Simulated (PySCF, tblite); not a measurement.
# C₆H₁₀BFO: geometry, infrared bands and NMR shifts

What infrared bands and NMR shifts should C₆H₁₀BFO (`CC/C(F)=C1/CBOC1`) show?

Computed with tblite 0.8.0 and PySCF 2.14.0, with density-fitted response routines of our own, on a single molecule in the gas phase. Atoms count from 0, in the outputs and in this text.

## 1. Starting geometry

19 atoms, charge 0, multiplicity 1; geometry from: force field or distance geometry start.

Bonds of the start (Å): C0–C1 1.54, C1–C2 1.45, C2–F3 1.39, C2–C4 1.34, C4–C5 1.52, C5–B6 1.58, B6–O7 1.47, O7–C8 1.38, C8–C4 1.49, C0–H9 1.11, C0–H10 1.11, C0–H11 1.13, C1–H12 1.11, C1–H13 1.10, C5–H14 1.09, C5–H15 1.08, B6–H16 1.20, C8–H17 1.09, C8–H18 1.12.

## 2. Relaxing the molecule with GFN2-xTB

The job: settings as JSON, then the geometry in Å.

```
{"job": {"kind": "relax", "xc": "GFN2-xTB", "basis": "xTB"}, "charge": 0, "multiplicity": 1}
C      2.704000     0.474100     0.312400
C      1.701500    -0.580700    -0.189700
C      0.533400     0.036900    -0.776900
F      0.656000     0.876500    -1.880200
C     -0.708000    -0.155400    -0.307300
C     -1.996600     0.435500    -0.853500
B     -2.695200     0.702900     0.540100
O     -1.993200    -0.137800     1.516500
C     -1.143400    -0.992100     0.840400
H      2.762900     0.498800     1.425200
H      3.690000     0.268300    -0.153800
H      2.323000     1.465800    -0.058500
H      2.195000    -1.196100    -0.969100
H      1.539900    -1.266200     0.650300
H     -2.535500    -0.360500    -1.377200
H     -1.815600     1.340500    -1.422500
H     -3.095500     1.789400     0.865900
H     -0.340500    -1.406000     1.444900
H     -1.792000    -1.784700     0.385500
```

Run with:

```bash
$ OMP_NUM_THREADS=1 python probes_run.py task.json out
```

One launch serves the whole session: the jobs run in the order shown.

Standard output:

```text
step      E/eV     max force
  0    -760.85036    3.236
  1    -761.26315    2.616
  2    -761.43974    1.632
  3    -761.54980    0.748
  4    -761.65852    0.680
  5    -761.70457    0.508
  6    -761.74520    0.486
  7    -761.77490    0.509
  8    -761.80054    0.428
  9    -761.81828    0.274
 10    -761.83197    0.275
 11    -761.84292    0.274
 12    -761.85244    0.254
 13    -761.85995    0.231
 14    -761.86549    0.185
 15    -761.87051    0.200
 16    -761.87671    0.193
 17    -761.88387    0.238
 18    -761.89051    0.187
 19    -761.89634    0.225
 20    -761.90266    0.273
 21    -761.91160    0.278
 22    -761.92483    0.342
 23    -761.94188    0.324
 24    -761.95907    0.378
 25    -761.97544    0.385
 26    -761.99335    0.315
 27    -762.00890    0.278
 28    -762.02079    0.241
 29    -762.03203    0.283
 30    -762.04197    0.485
 31    -762.05509    0.317
 32    -762.06580    0.198
 33    -762.07088    0.187
 34    -762.07507    0.182
 35    -762.08058    0.188
 36    -762.08405    0.146
 37    -762.08683    0.158
 38    -762.08977    0.138
 39    -762.09574    0.187
 40    -762.09989    0.171
 41    -762.10550    0.179
 42    -762.11146    0.155
 43    -762.11799    0.175
 44    -762.12339    0.166
 45    -762.12749    0.155
 46    -762.12906    0.239
 47    -762.13414    0.164
 48    -762.13771    0.130
 49    -762.14301    0.151
 50    -762.14678    0.125
 51    -762.15204    0.180
 52    -762.15612    0.181
 53    -762.15878    0.168
 54    -762.16066    0.121
 55    -762.16243    0.123
 56    -762.16406    0.103
 57    -762.16498    0.110
 58    -762.16628    0.068
 59    -762.16695    0.042
 60    -762.16741    0.042
 61    -762.16777    0.042
 62    -762.16812    0.045
 63    -762.16835    0.035
 64    -762.16851    0.030
 65    -762.16867    0.031
 66    -762.16887    0.041
 67    -762.16907    0.043
 68    -762.16924    0.028
 69    -762.16936    0.022
 70    -762.16945    0.018
 71    -762.16956    0.031
 72    -762.16969    0.037
 73    -762.16983    0.029
 74    -762.16995    0.026
 75    -762.17005    0.024
 76    -762.17015    0.028
 77    -762.17026    0.037
 78    -762.17038    0.035
 79    -762.17050    0.023
 80    -762.17060    0.022
 81    -762.17071    0.026
 82    -762.17085    0.035
 83    -762.17099    0.030
 84    -762.17110    0.023
 85    -762.17116    0.015
 86    -762.17119    0.011
 87    -762.17122    0.011
 88    -762.17124    0.009
```

Along the way: (not every step is listed)

```
step  energy from step 0 (eV)  largest force (eV/Å)
   0                   0.0000                3.2359
   1                  -0.4128                2.6162
   2                  -0.5894                1.6317
   3                  -0.6994                0.7477
   4                  -0.8082                0.6800
   5                  -0.8542                0.5078
   6                  -0.8948                0.4855
   7                  -0.9245                0.5093
   8                  -0.9502                0.4278
  15                  -1.0201                0.2001
  22                  -1.0745                0.3420
  29                  -1.1817                0.2825
  36                  -1.2337                0.1465
  43                  -1.2676                0.1755
  50                  -1.2964                0.1245
  57                  -1.3146                0.1104
  64                  -1.3181                0.0300
  71                  -1.3192                0.0310
  78                  -1.3200                0.0347
  83                  -1.3206                0.0305
  84                  -1.3207                0.0229
  85                  -1.3208                0.0150
  86                  -1.3208                0.0109
  87                  -1.3209                0.0112
  88                  -1.3209                0.0087
```

Close pairs (by a distance rule), those that changed most:

```
  bond  before (Å)  after (Å)  change (Å)
 B6–O7       1.467      1.333      -0.134
 C1–C2       1.446      1.495      +0.049
C0–H11       1.125      1.087      -0.038
B6–H16       1.203      1.166      -0.037
 O7–C8       1.382      1.414      +0.032
 C2–F3       1.392      1.364      -0.028
 C0–H9       1.115      1.088      -0.027
 C4–C8       1.486      1.510      +0.025
```

The next job starts from the end point, and lists it.

## 3. Harmonic vibrations with GFN2-xTB

The job: settings as JSON, then the geometry in Å.

```
{"job": {"kind": "ir", "xc": "GFN2-xTB", "basis": "xTB"}, "charge": 0, "multiplicity": 1}
C      2.685201     0.264274     0.252907
C      1.741898    -0.713565    -0.452203
C      0.481924    -0.032092    -0.880809
F      0.614524     0.637470    -2.061602
C     -0.683654     0.015999    -0.253528
C     -1.924252     0.740301    -0.709178
B     -2.917103     0.415178     0.496275
O     -2.311843    -0.350730     1.404194
C     -0.976983    -0.665474     1.061999
H      2.210023     0.680289     1.138422
H      3.598129    -0.244094     0.552707
H      2.946431     1.081792    -0.414706
H      2.237151    -1.111018    -1.340842
H      1.496639    -1.542509     0.212562
H     -2.257304     0.363284    -1.678696
H     -1.720001     1.802215    -0.859450
H     -4.023753     0.742321     0.664988
H     -0.320761    -0.317775     1.868389
H     -0.886069    -1.756615     0.991109
```

Standard output:

```text
mode    cm-1     km/mol
  1      41.3      0.03
  2      66.1      5.35
  3     123.3      2.30
  4     159.3      1.69
  5     213.5      1.43
  6     229.7      0.55
  7     306.4      1.28
  8     339.5      3.54
  9     355.5      5.00
 10     465.6      4.38
 11     522.3      3.85
 12     601.1      0.90
 13     618.3      3.63
 14     703.8      6.32
 15     799.4      6.98
 16     813.8      0.53
 17     837.5    100.08
 18     860.9      0.92
 19     951.8      8.63
 20     955.9      5.28
 21     963.1     59.20
 22    1013.3     46.33
 23    1074.8     23.93
 24    1075.8     87.67
 25    1088.9      6.58
 26    1102.0      8.49
 27    1170.4      9.49
 28    1172.2      9.56
 29    1196.0     63.36
 30    1223.8     17.02
 31    1244.1     35.17
 32    1250.7     78.27
 33    1321.7     15.50
 34    1326.3    100.41
 35    1407.5      1.27
 36    1438.8     12.11
 37    1451.6      5.30
 38    1466.4      1.01
 39    1496.4      3.95
 40    1500.8      3.62
 41    1759.9     31.45
 42    2682.1    159.75
 43    2891.2     32.68
 44    2922.0     25.08
 45    2957.1     20.93
 46    2982.9     18.15
 47    2986.8     22.71
 48    2997.3     24.13
 49    3037.6     41.82
 50    3040.6     38.64
 51    3045.7     21.64
```

Which atoms move in the most intense modes:

```
cm⁻¹  km/mol                                 atoms
 838   100.1  B6 29 %, H16 25 %, C5 19 %, H14 10 %
 963    59.2                      C2 14 %, C4 11 %
1013    46.3  H10 22 %, H13 19 %, C0 17 %, C2 12 %
1076    87.7   O7 24 %, H16 20 %, C8 15 %, B6 11 %
1196    63.4             C5 20 %, C4 20 %, C2 16 %
1251    78.3           H13 19 %, H12 19 %, B6 10 %
1326   100.4  B6 27 %, O7 23 %, H18 17 %, H17 17 %
2682   159.8                              H16 92 %
```

## 4. NMR shieldings: PBE0/pcSseg-1

Same as in step 3 but for these lines:

```diff
@@ -1,2 +1,2 @@
-{"job": {"kind": "ir", "xc": "GFN2-xTB", "basis": "xTB"}, "charge": 0, "multiplicity": 1}
+{"job": {"kind": "nmr", "xc": "PBE0", "basis": "pcSseg-1"}, "charge": 0, "multiplicity": 1}
 C      2.685201     0.264274     0.252907
```

With the program's defaults for keys left out, this is: GIAO PBE0/pcSseg-1 NMR shielding, non-relativistic, gas phase.

Standard output:

```text
coarse grid: 15976 points
cycle   1  E = -433.8882400203  dE =  1.255e+00  |g| = 7.160e-01  |ddm| = 3.909e+00
cycle   2  E = -433.7955938949  dE =  9.265e-02  |g| = 1.033e+00  |ddm| = 1.475e+00
cycle   3  E = -433.9836752510  dE = -1.881e-01  |g| = 1.235e-01  |ddm| = 9.567e-01
cycle   4  E = -433.9865633678  dE = -2.888e-03  |g| = 4.241e-02  |ddm| = 1.362e-01
cycle   5  E = -433.9869294817  dE = -3.661e-04  |g| = 9.701e-03  |ddm| = 3.949e-02
cycle   6  E = -433.9869428614  dE = -1.338e-05  |g| = 4.725e-03  |ddm| = 1.202e-02
cycle   7  E = -433.9869469299  dE = -4.068e-06  |g| = 4.798e-04  |ddm| = 4.455e-03
final grid: 154992 points
cycle   8  E = -434.0575474414  dE = -5.479e-05  |g| = 1.220e-02  |ddm| = 3.821e-02
cycle   9  E = -434.0575156698  dE =  3.177e-05  |g| = 1.827e-02  |ddm| = 2.393e-02
cycle  10  E = -434.0575779358  dE = -6.227e-05  |g| = 1.870e-03  |ddm| = 1.523e-02
cycle  11  E = -434.0575786681  dE = -7.324e-07  |g| = 2.984e-04  |ddm| = 1.724e-03
cycle  12  E = -434.0575786822  dE = -1.406e-08  |g| = 1.638e-04  |ddm| = 3.537e-04
cycle  13  E = -434.0575786878  dE = -5.605e-09  |g| = 4.141e-05  |ddm| = 1.648e-04
cycle  14  E = -434.0575786881  dE = -3.726e-10  |g| = 1.457e-05  |ddm| = 4.700e-05
converged SCF energy = -434.0575786881

GIAO shielding tensors (ppm)
atom      isotropic    diamagn.    paramagn.     s11        s22        s33       span
  0 C      172.636     247.261     -74.625    157.735    174.063    186.110     28.375
  1 C      157.381     252.176     -94.795    148.245    151.005    172.894     24.650
  2 C       21.190     251.906    -230.716    -71.740     66.534     68.776    140.516
  3 F      274.709     477.960    -203.250    199.060    284.792    340.277    141.217
  4 C       66.994     271.009    -204.015    -17.772     92.174    126.581    144.353
  5 C      160.575     249.971     -89.396    148.848    155.992    176.886     28.039
  6 B       49.740     195.815    -146.075     13.462     45.964     89.795     76.333
  7 O      112.476     390.822    -278.346   -103.933    162.469    278.893    382.827
  8 C      108.303     248.880    -140.577     63.439    101.856    159.613     96.174
  9 H       30.762      31.152      -0.390     26.291     30.181     35.815      9.524
 10 H       30.631      28.098       2.533     26.293     27.490     38.111     11.818
 11 H       30.287      29.660       0.627     25.843     29.147     35.872     10.029
 12 H       29.412      30.538      -1.126     25.429     27.958     34.849      9.420
 13 H       29.736      33.389      -3.654     25.819     29.587     33.801      7.983
 14 H       29.412      29.842      -0.430     24.773     28.147     35.315     10.542
 15 H       29.391      30.550      -1.159     24.648     28.543     34.982     10.334
 16 H       26.357      28.638      -2.281     25.135     25.391     28.544      3.409
 17 H       26.493      31.593      -5.099     21.525     28.017     29.938      8.413
 18 H       26.468      30.766      -4.298     22.035     27.676     29.694      7.659
```

Wall time 69 s (1 thread of Arm Neoverse N1, shared host); peak memory 0.88 GiB.

Shifts follow as δ = σ(reference) − σ, with reference shieldings (ppm) from runs at the same level and on the same kind of geometry: 1H TMS 31.72, 13C TMS 186.9, 19F CFCl3 170.9, 17O H2O 336.1, 11B BF3·OEt2 100.1. The references are single molecules in the gas phase, so shifts against H2O, NH3, PH3, H3PO4 or CFCl3 are not on the usual liquid scales and can be off by tens of ppm. Atoms listed in one row are averaged.

```
       atoms                                               environment  σ (ppm)  δ (ppm)  δ scaled to CDCl3
          C2                           fully substituted alkene carbon     21.2    165.7              159.8
          C4                           fully substituted alkene carbon     67.0    119.9              115.1
          C8                               allylic sp3 CH2 bonded to O    108.3     78.6               74.8
          C1                                           allylic sp3 CH2    157.4     29.5               26.9
          C5                               allylic sp3 CH2 bonded to B    160.6     26.3               23.8
          C0                                             methyl carbon    172.6     14.3               12.0
         H16  hydrogen on a boron bonded to C, O, in a 5-membered ring    26.36     5.36                  –
    H17, H18                hydrogen on an allylic sp3 CH2 bonded to O    26.48     5.24               5.04
    H14, H15                hydrogen on an allylic sp3 CH2 bonded to B    29.40     2.32               2.29
    H12, H13                            hydrogen on an allylic sp3 CH2    29.57     2.14               2.13
H9, H10, H11                               hydrogen on a methyl carbon    30.56     1.16               1.20
          F3                                          vinylic fluorine    274.7   -103.8                  –
          B6             boron bonded to C, O, H, in a 5-membered ring     49.7     50.3                  –
          O7               oxygen bonded to C, B, in a 5-membered ring    112.5    223.6                  –
```

The scaled column applies a straight-line fit of computed shieldings to shifts measured in CDCl3, and one for carbons that bear F (root-mean-square error 0.16 ppm for H, 1.9 ppm for C).

Charges from the same density, by scheme (e):

```
atoms  Mulliken    IAO  Hirshfeld  ESP fit
   C0     -0.28  -0.41      -0.12    -0.21
   C1     -0.24  -0.28      -0.07     0.10
   C2      0.30   0.27       0.08    -0.21
   F3     -0.29  -0.29      -0.09    -0.11
   C4     -0.49  -0.08      -0.04     0.27
   C5     -0.37  -0.44      -0.15    -0.76
   B6      0.44   0.27       0.19     0.63
   O7     -0.46  -0.35      -0.16    -0.50
   C8      0.19  -0.06       0.01     0.20
```

Mayer bond orders: C0–C1 1.03, C1–C2 1.08, C2–F3 0.93, C2–C4 1.78, C4–C5 1.08, C5–B6 0.94, B6–O7 1.28, O7–C8 0.88, C8–C4 1.02.

Ring of atoms C4, C5, B6, O7, C8: NICS(0) -1.7, NICS(1) -2.5, NICS(1)zz -3.4 ppm (means of both faces).

## 5. Results

| quantity | value |
| --- | --- |
| strongest single infrared mode (GFN2-xTB) | 2682 cm⁻¹, 160 km/mol |
| zero-point energy (GFN2-xTB) | 94.7 kcal/mol |
| 13C shifts against TMS (PBE0/pcSseg-1) | 165.7, 119.9, 78.6, 29.5, 26.3, 14.3 ppm |
| 1H shifts against TMS (PBE0/pcSseg-1, means over atoms taken as alike) | 5.36, 5.24, 2.32, 2.14, 1.16 ppm |
| 19F shifts against CFCl3 (PBE0/pcSseg-1) | -103.8 ppm |
| 11B shifts against BF3·OEt2 (PBE0/pcSseg-1) | 50.3 ppm |
| 17O shifts against H2O (PBE0/pcSseg-1) | 223.6 ppm |

**Reading.** Over 88 steps the energy fell by 1.321 eV; of the close pairs, B6–O7 changed most, 1.467 to 1.333 Å. No mode is imaginary among the 51: a minimum at this level. The strongest single mode, at 2682 cm⁻¹, moves mainly H16. Unscaled tight-binding wavenumbers are off by several per cent, some by more. Its intensities can rank the bands wrongly. At PBE0/pcSseg-1: The widest tensor belongs to O7: span 383 ppm, with a paramagnetic part of -278 ppm.
